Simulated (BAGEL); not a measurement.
**BCNCl2 (BCl2(CN)) at HF/6-31G(d) (density fitting with qzvpp-jkfit, spherical functions)**

What is the electronic atomisation energy of BCNCl2 (BCl2(CN)) at HF/6-31G* (density fitting with qzvpp-jkfit, spherical functions)? 

The results are computed with BAGEL 1.2.2.

14 further runs of the same task are left out: 2 that didn't finish, 12 set aside as unsound or not needed.

## (1) The system as given

The species is BCNCl2 (5 atoms), meant as a singlet with charge 0. SMILES: `N#CB(Cl)Cl`. The shape is that of a GFN2-xTB optimisation.

Bond lengths: B1–Cl2 1.711 Å, B1–Cl3 1.712 Å, B1–C4 1.530 Å, C4–N5 1.147 Å. Angles: Cl2–B1–Cl3 121.4°, Cl2–B1–C4 119.4°, Cl3–B1–C4 119.3°, B1–C4–N5 179.9°.

## (2) A single-point energy at HF/6-31G(d) (density fitting with qzvpp-jkfit, spherical functions)

job.json reads:

```json
{ "bagel": [

{
  "title": "molecule",
  "basis": "6-31gs.json",
  "df_basis": "qzvpp-jkfit",
  "angstrom": true,
  "geometry": [
    { "atom": "B", "xyz": [    0.253340,    0.438150,    0.006010 ] },
    { "atom": "Cl", "xyz": [    1.963610,    0.419120,    0.054330 ] },
    { "atom": "Cl", "xyz": [   -0.620890,    1.910200,   -0.020890 ] },
    { "atom": "C", "xyz": [   -0.511540,   -0.887200,   -0.013590 ] },
    { "atom": "N", "xyz": [   -1.084520,   -1.880260,   -0.025860 ] }
  ]
},
{ "title": "hf" },
{ "title": "print", "file": "orbitals.molden", "orbitals": true }

]}
```

The basis set 6-31G* is read from a file made from the Basis Set Exchange's data (not shown).

The run is started by

```bash
$ BAGEL_NUM_THREADS=1 BAGEL job.json > job.out
```

Standard output:

```text
* using 1 threads per process

  ===============================================================
  ===============================================================

  *** Geometry ***

  { "atom" : "B", "xyz" : [      0.478743,      0.827984,      0.011357 ] },
  { "atom" : "Cl", "xyz" : [      3.710685,      0.792022,      0.102669 ] },
  { "atom" : "Cl", "xyz" : [     -1.173312,      3.609755,     -0.039476 ] },
  { "atom" : "C", "xyz" : [     -0.966671,     -1.676565,     -0.025681 ] },
  { "atom" : "N", "xyz" : [     -2.049446,     -3.553176,     -0.048868 ] },

  Number of auxiliary basis functions:      483

  Since a DF basis is specified, we compute 2- and 3-index integrals:
    o Being stored without compression. Storage requirement is 0.024 GB

  Number of basis functions:       78
  Number of electrons      :       52

    * METHOD: MOLECULE                             0.20

  *** RHF ***

  === Nuclear Repulsion ===
   212.0119779631

      * DIIS with orbital gradients will be used.

  === RHF iteration (6-31gs.json) ===
      0      -1035.87132703          0.01928145           0.07
      1      -1035.92429702          0.01851630           0.07
      2      -1036.04134523          0.00172020           0.07
      3      -1036.04356950          0.00042931           0.07
      4      -1036.04369793          0.00013211           0.07
      5      -1036.04371857          0.00006558           0.07
      6      -1036.04372418          0.00003390           0.07
      7      -1036.04372611          0.00001647           0.07
      8      -1036.04372665          0.00000769           0.07
      9      -1036.04372673          0.00000333           0.07
     10      -1036.04372674          0.00000065           0.07
     11      -1036.04372674          0.00000022           0.07
     12      -1036.04372674          0.00000008           0.07
     13      -1036.04372674          0.00000004           0.07
     14      -1036.04372674          0.00000002           0.07
     15      -1036.04372674          0.00000001           0.07
     16      -1036.04372674          0.00000001           0.07
    * SCF iteration converged.

    * Permanent dipole moment:
           (   -0.435088,    -0.748458,    -0.009847) a.u.

    * METHOD: HF                                   1.31

    * METHOD: PRINT                                0.01

  ===============================================================
```

Run time: 1.7 s. Hardware: 1 thread of Arm Neoverse V2, shared host; peak memory 0.11 GiB.

## (3) The B atom, same level

hf.json reads:

```json
{ "bagel": [

{
  "title": "molecule",
  "basis": "6-31gs.json",
  "df_basis": "qzvpp-jkfit",
  "angstrom": "true",
  "geometry": [
    { "atom": "B", "xyz": [    0.000000,    0.000000,    0.000000 ] }
  ]
},
{ "title": "uhf", "nopen": 1 },
{ "title": "print", "file": "orbitals.molden", "orbitals": "true" }

]}
```

The basis set 6-31G* is read from a file made from the Basis Set Exchange's data (not shown).

Run the same way, it converges to -24.52197 Eh (log not shown).

## (4) The C atom, same level

hf.json reads:

```json
{ "bagel" : [

{
  "title" : "molecule",
  "basis" : "6-31gs.json",
  "df_basis" : "qzvpp-jkfit",
  "angstrom" : "true",
  "geometry" : [
    { "atom" : "C", "xyz" : [       0.000000,       0.000000,       0.000000 ] }
  ]
},

{ "title" : "uhf", "nopen" : 2 },

{ "title" : "print", "file" : "orbitals.molden", "orbitals" : "true" }

]}
```

The basis set 6-31G* is read from a file made from the Basis Set Exchange's data (not shown).

Run the same way, it converges to -37.68057 Eh (log not shown).

## (5) The Cl atom at the same level

input.json reads:

```json
{ "bagel" : [

{
  "title" : "molecule",
  "basis" : "6-31gs.json",
  "df_basis" : "qzvpp-jkfit",
  "angstrom" : true,
  "geometry" : [
    { "atom" : "Cl", "xyz" : [       0.000000,       0.000000,       0.000000 ] }
  ]
},

{
  "title" : "uhf",
  "nopen" : 1
},

{
  "title" : "print",
  "file" : "orbitals.molden",
  "orbitals" : true
}

]}
```

The basis set 6-31G* is read from a file made from the Basis Set Exchange's data (not shown).

Run the same way, it converges to -459.44651 Eh (log not shown).

## (6) The N atom, same level

input.json reads:

```json
{ "bagel": [

{
  "title": "molecule",
  "basis": "6-31gs.json",
  "df_basis": "qzvpp-jkfit",
  "angstrom": true,
  "geometry": [
    { "atom": "N", "xyz": [    0.000000,    0.000000,    0.000000 ] }
  ]
},
{ "title": "uhf", "nopen": 3 },
{ "title": "print", "file": "orbitals.molden", "orbitals": true }

]}
```

The basis set 6-31G* is read from a file made from the Basis Set Exchange's data (not shown).

Run the same way, it converges to -54.38500 Eh (log not shown).

## (7) Outcome

At HF/6-31G* (density fitting with qzvpp-jkfit, spherical functions):

| quantity | value |
| --- | --- |
| molecule: total energy | -1036.04373 Eh |
| molecule: dipole moment | 2.20 D |
| molecule: HOMO energy | -13.07 eV |
| molecule: LUMO energy | 0.75 eV |
| molecule: HOMO–LUMO gap | 13.82 eV |
| B atom: total energy | -24.52197 Eh |
| B atom: dipole moment | 0.00 D |
| B atom: ⟨S²⟩ | 0.754 |
| C atom: total energy | -37.68057 Eh |
| C atom: dipole moment | 0.00 D |
| C atom: ⟨S²⟩ | 2.005 |
| Cl atom: total energy | -459.44651 Eh |
| Cl atom: dipole moment | 0.00 D |
| Cl atom: ⟨S²⟩ | 0.755 |
| N atom: total energy | -54.38500 Eh |
| N atom: dipole moment | 0.00 D |
| N atom: ⟨S²⟩ | 3.755 |
| electronic atomisation energy | 15.325 eV |

Taking the molecule apart into free atoms costs 15.32 eV (353 kcal/mol), before zero-point energy and without spin-orbit coupling. Hartree–Fock lacks the correlation of the bonding pairs, which as a rule makes this value much too low; in minimal bases other errors can mask that.
